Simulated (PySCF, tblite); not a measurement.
# C3H6BrGeN: geometry, infrared bands and NMR shifts

Wanted: the infrared bands and NMR shifts of C3H6BrGeN (`[NH2][Ge@H]([Br])[C]1=CC1`), by calculation.

The runs use tblite 0.8.0 and PySCF 2.14.0, with density-fitted response routines of our own; the level of theory stands in each step. All values are computed, except where a source is named. Atoms count from 0, in the outputs and in this text.

## Step 1: The starting structure

12 atoms, charge 0, multiplicity 1; geometry from: force field or distance geometry start.

Bonds of the start (Å): N0–Ge1 1.83, Ge1–Br2 2.34, Ge1–C3 1.93, C3–C4 1.33, C4–C5 1.48, C5–C3 1.49, N0–H6 1.05, N0–H7 1.02, Ge1–H8 1.54, C4–H9 1.09, C5–H10 1.11, C5–H11 1.09.

## Step 2: Geometry optimisation with GFN2-xTB

Job settings and geometry (Å):

```
{"job": {"kind": "relax", "xc": "GFN2-xTB", "basis": "xTB"}, "charge": 0, "multiplicity": 1}
N     -2.181000     0.653700    -0.336800
Ge    -1.173000    -0.758500     0.230700
Br    -1.480300    -1.095500     2.522100
C      0.684400    -0.310600    -0.054200
C      1.900000    -0.552300    -0.526500
C      1.735600     0.708100     0.232100
H     -1.741300     1.590900    -0.175200
H     -2.640300     0.547400    -1.239100
H     -1.478300    -2.049700    -0.546700
H      2.606000    -1.168100    -1.089800
H      2.143600     0.778700     1.263400
H      1.625900     1.655200    -0.306000
```

Command:

```
$ OMP_NUM_THREADS=1 python probes_run.py task.json out
```

The driver reads the jobs from task.json and runs them one after another.

The program printed:

```text
step      E/eV     max force
  0    -499.51034    1.481
  1    -499.59775    0.584
  2    -499.63657    0.646
  3    -499.66838    0.893
  4    -499.68014    0.528
  5    -499.68659    0.232
  6    -499.69200    0.245
  7    -499.69631    0.259
  8    -499.70109    0.221
  9    -499.70583    0.209
 10    -499.70897    0.141
 11    -499.71057    0.079
 12    -499.71157    0.088
 13    -499.71268    0.105
 14    -499.71399    0.146
 15    -499.71510    0.117
 16    -499.71585    0.075
 17    -499.71646    0.073
 18    -499.71716    0.095
 19    -499.71797    0.101
 20    -499.71871    0.067
 21    -499.71930    0.069
 22    -499.71998    0.083
 23    -499.72108    0.136
 24    -499.72288    0.176
 25    -499.72517    0.173
 26    -499.72737    0.123
 27    -499.72882    0.092
 28    -499.72966    0.076
 29    -499.73060    0.127
 30    -499.73180    0.162
 31    -499.73312    0.124
 32    -499.73502    0.093
 33    -499.73664    0.112
 34    -499.73838    0.160
 35    -499.74010    0.145
 36    -499.74119    0.122
 37    -499.74216    0.096
 38    -499.74288    0.086
 39    -499.74382    0.083
 40    -499.74431    0.065
 41    -499.74480    0.050
 42    -499.74510    0.049
 43    -499.74535    0.061
 44    -499.74559    0.066
 45    -499.74586    0.060
 46    -499.74619    0.048
 47    -499.74651    0.039
 48    -499.74668    0.039
 49    -499.74686    0.051
 50    -499.74711    0.048
 51    -499.74735    0.035
 52    -499.74750    0.034
 53    -499.74761    0.033
 54    -499.74775    0.037
 55    -499.74794    0.041
 56    -499.74817    0.047
 57    -499.74839    0.052
 58    -499.74862    0.044
 59    -499.74889    0.050
 60    -499.74920    0.048
 61    -499.74943    0.039
 62    -499.74957    0.036
 63    -499.74968    0.026
 64    -499.74981    0.028
 65    -499.74992    0.027
 66    -499.75000    0.027
 67    -499.75009    0.029
 68    -499.75017    0.021
 69    -499.75023    0.015
 70    -499.75026    0.014
 71    -499.75028    0.013
 72    -499.75030    0.013
 73    -499.75032    0.015
 74    -499.75036    0.020
 75    -499.75040    0.018
 76    -499.75042    0.014
 77    -499.75043    0.010
```

The steps of the relaxation: (not every step is listed)

```tsv
step	energy from step 0 (eV)	largest force (eV/Å)
0	0.0000	1.4815
1	-0.0874	0.5836
2	-0.1262	0.6465
3	-0.1580	0.8928
4	-0.1698	0.5280
5	-0.1763	0.2319
6	-0.1817	0.2446
7	-0.1860	0.2589
8	-0.1908	0.2211
14	-0.2037	0.1456
20	-0.2084	0.0672
26	-0.2170	0.1231
32	-0.2247	0.0929
38	-0.2325	0.0861
44	-0.2353	0.0657
50	-0.2368	0.0482
56	-0.2378	0.0474
62	-0.2392	0.0364
68	-0.2398	0.0212
72	-0.2400	0.0125
73	-0.2400	0.0149
74	-0.2400	0.0197
75	-0.2401	0.0181
76	-0.2401	0.0136
77	-0.2401	0.0099
```

Close pairs (by a distance rule), those that changed most:

```tsv
bond	before (Å)	after (Å)	change (Å)
Ge1–Br2	2.336	2.275	-0.061
N0–H6	1.048	1.011	-0.037
C4–H9	1.093	1.063	-0.031
C5–H10	1.111	1.084	-0.027
Ge1–H8	1.538	1.511	-0.027
C3–C5	1.492	1.518	+0.027
C3–C4	1.326	1.304	-0.022
N0–Ge1	1.825	1.807	-0.019
```

The end geometry stands in the next job.

## Step 3: Vibrational analysis with GFN2-xTB

Job settings and geometry (Å):

```
{"job": {"kind": "ir", "xc": "GFN2-xTB", "basis": "xTB"}, "charge": 0, "multiplicity": 1}
N     -2.322108     0.522786    -0.371686
Ge    -1.126339    -0.723647     0.158878
Br    -1.474726    -0.881611     2.401354
C      0.746219    -0.311995    -0.084355
C      1.943111    -0.578601    -0.528827
C      1.832521     0.702788     0.223452
H     -2.381171     1.385246     0.151915
H     -2.390330     0.730214    -1.355812
H     -1.517800    -2.033199    -0.485537
H      2.608412    -1.224675    -1.047494
H      2.230382     0.768986     1.229743
H      1.853027     1.643021    -0.317658
```

The program printed:

```text
mode    cm-1     km/mol
  1      35.1      0.61
  2      59.2      2.77
  3     100.9      2.56
  4     150.0      3.35
  5     180.0     31.99
  6     251.1     16.81
  7     269.0     19.04
  8     295.0     23.03
  9     384.3     18.68
 10     493.9    227.00
 11     604.0    156.33
 12     637.6    119.88
 13     663.3    133.57
 14     682.7      9.28
 15     769.0    145.61
 16     886.0      8.91
 17     932.4      4.30
 18     990.5      0.66
 19    1037.5     20.85
 20    1052.4     10.75
 21    1185.8      0.67
 22    1481.2     49.85
 23    1486.0      3.04
 24    1780.5     18.84
 25    1895.2    346.47
 26    3007.0     58.67
 27    3025.6     43.05
 28    3225.5      6.33
 29    3427.5      7.39
 30    3472.2      2.58
```

Which atoms move in the most intense modes:

```tsv
cm⁻¹	km/mol	atoms
494	227.0	N0 34 %, H6 32 %, H7 29 %
604	156.3	H8 84 %
638	119.9	H8 47 %, N0 24 %, Ge1 12 %, H6 12 %
663	133.6	H8 40 %, N0 32 %, H7 20 %
769	145.6	H6 35 %, H7 32 %, H8 18 %, N0 14 %
1481	49.9	H6 46 %, H7 44 %
1895	346.5	H8 97 %
3007	58.7	H11 82 %
```

## Step 4: Nuclear shieldings: PBE0/pcSseg-1

The job, as its differences from that of step 3:

```diff
@@ -1,2 +1,2 @@
-{"job": {"kind": "ir", "xc": "GFN2-xTB", "basis": "xTB"}, "charge": 0, "multiplicity": 1}
+{"job": {"kind": "nmr", "xc": "PBE0", "basis": "pcSseg-1"}, "charge": 0, "multiplicity": 1}
 N     -2.322108     0.522786    -0.371686
```

Method: GIAO PBE0/pcSseg-1 NMR shielding, non-relativistic, gas phase.

The program printed:

```text
coarse grid: 50240 points
cycle   1  E = -4822.4189506404  dE = -1.061e+00  |g| = 1.192e+00  |ddm| = 3.518e+00
cycle   2  E = -4822.3535002857  dE =  6.545e-02  |g| = 1.172e+00  |ddm| = 1.293e+00
cycle   3  E = -4822.5176919982  dE = -1.642e-01  |g| = 2.317e-01  |ddm| = 9.056e-01
cycle   4  E = -4822.5257957514  dE = -8.104e-03  |g| = 8.249e-02  |ddm| = 2.113e-01
cycle   5  E = -4822.5270835726  dE = -1.288e-03  |g| = 2.581e-02  |ddm| = 7.715e-02
cycle   6  E = -4822.5272262165  dE = -1.426e-04  |g| = 7.034e-03  |ddm| = 2.224e-02
cycle   7  E = -4822.5272372031  dE = -1.099e-05  |g| = 1.429e-03  |ddm| = 6.699e-03
cycle   8  E = -4822.5272375626  dE = -3.595e-07  |g| = 3.551e-04  |ddm| = 1.517e-03
final grid: 102960 points
cycle   9  E = -4822.5271889888  dE = -8.697e-09  |g| = 4.482e-04  |ddm| = 1.372e-03
cycle  10  E = -4822.5271889659  dE =  2.290e-08  |g| = 5.778e-04  |ddm| = 1.020e-03
cycle  11  E = -4822.5271890278  dE = -6.188e-08  |g| = 5.170e-05  |ddm| = 5.470e-04
cycle  12  E = -4822.5271890281  dE = -3.593e-10  |g| = 8.273e-06  |ddm| = 4.289e-05
converged SCF energy = -4822.5271890281

GIAO shielding tensors (ppm)
atom      isotropic    diamagn.    paramagn.     s11        s22        s33       span
  0 N      246.280     319.178     -72.897    202.276    252.020    284.545     82.269
  1 Ge    1311.874    2751.595   -1439.721   1226.710   1318.832   1390.081    163.371
  2 Br    2693.091    3123.507    -430.415   2428.171   2739.495   2911.608    483.438
  3 C       57.730     260.644    -202.913    -88.086     84.097    177.181    265.267
  4 C       52.814     258.833    -206.019   -100.867     80.517    178.791    279.658
  5 C      179.335     249.107     -69.772    136.619    153.138    248.248    111.629
  6 H       30.792      31.118      -0.326     22.619     27.851     41.906     19.287
  7 H       31.350      30.928       0.422     22.786     25.672     45.593     22.807
  8 H       25.637      26.275      -0.639     19.048     20.005     37.858     18.810
  9 H       23.695      33.013      -9.318     18.888     24.513     27.684      8.796
 10 H       30.580      30.520       0.059     24.890     27.969     38.880     13.990
 11 H       30.628      30.976      -0.347     25.190     27.079     39.616     14.425
```

Wall time 51 s (1 thread of Arm Neoverse N1, shared host); peak memory 0.77 GiB.

Shifts follow as δ = σ(reference) − σ, with reference shieldings (ppm) from runs at the same level and on the same kind of geometry: ¹H TMS 31.72, ¹³C TMS 186.9, ¹⁵N NH3 267.7, ⁷³Ge GeMe4 1331, ⁷⁹Br HBr 2622. The references are single molecules in the gas phase, so shifts against H2O, NH3, PH3, H3PO4 or CFCl3 are not on the usual liquid scales and can be off by tens of ppm. Atoms listed in one row are averaged.

```tsv
atoms	environment	σ (ppm)	δ (ppm)
C4	alkene CH	52.8	134.1
C3	fully substituted alkene carbon	57.7	129.2
C5	three-membered-ring carbon	179.3	7.6
H9	hydrogen on an alkene CH	23.69	8.02
H8	hydrogen on a germanium bonded to C, Br, N	25.64	6.08
H10	hydrogen on a three-membered-ring carbon	30.58	1.14
H11	hydrogen on a three-membered-ring carbon	30.63	1.09
H6, H7	hydrogen on a nitrogen bonded to Ge	31.07	0.65
N0	nitrogen bonded to Ge, 2 H	246.3	21.4
Ge1	germanium bonded to C, Br, N, H	1312	19
Br2	bromine bonded to Ge	2693	-71
```

Charges from the same density, by scheme (e):

```tsv
atoms	Mulliken	IAO	Hirshfeld	ESP fit
N0	-0.66	-0.81	-0.32	-0.90
Ge1	1.02	0.90	0.41	0.35
Br2	-0.38	-0.26	-0.14	-0.15
C3	-0.36	-0.29	-0.11	-0.06
C4	-0.18	-0.13	-0.04	-0.19
C5	-0.16	-0.27	-0.10	-0.15
```

Mayer bond orders: N0–Ge1 1.01, Ge1–Br2 0.91, Ge1–C3 0.74, C3–C4 1.76, C4–C5 0.96, C5–C3 0.91.

Ring of atoms C3, C4, C5: NICS(0) -29.3, NICS(1) -7.5, NICS(1)zz -15.2 ppm (means of both faces).

In rings of three or four atoms NICS is ruled by the nearby σ bonds, so it says little on aromaticity.

## Step 5: Outcome

| quantity | value |
| --- | --- |
| strongest single infrared mode (GFN2-xTB) | 1895 cm⁻¹, 346 km/mol |
| zero-point energy (GFN2-xTB) | 49.3 kcal/mol |
| ¹³C shifts against TMS (PBE0/pcSseg-1) | 134.1, 129.2, 7.6 ppm |
| ¹H shifts against TMS (PBE0/pcSseg-1, means over atoms taken as alike) | 8.02, 6.08, 1.14, 1.09, 0.65 ppm |
| ¹⁵N shifts against NH3 (PBE0/pcSseg-1) | 21.4 ppm |
| ⁷³Ge shifts against GeMe4 (PBE0/pcSseg-1) | 19 ppm |
| ⁷⁹Br shifts against HBr (PBE0/pcSseg-1) | -71 ppm |

In words: The optimisation took 77 steps and gained 0.240 eV; among the close pairs (by a distance rule), Ge1–Br2 changed most, from 2.336 to 2.275 Å. All 30 modes are real, so the xTB geometry is a minimum. The strongest single mode, at 1895 cm⁻¹, moves mainly H8. Unscaled tight-binding wavenumbers are off by several per cent, some by more. Its intensities can rank the bands wrongly. At PBE0/pcSseg-1: Shielding is most anisotropic at Br2 (span 483 ppm, paramagnetic term -430 ppm). Spin-orbit coupling is left out, which matters for shieldings and couplings at and beside the heavy atoms.
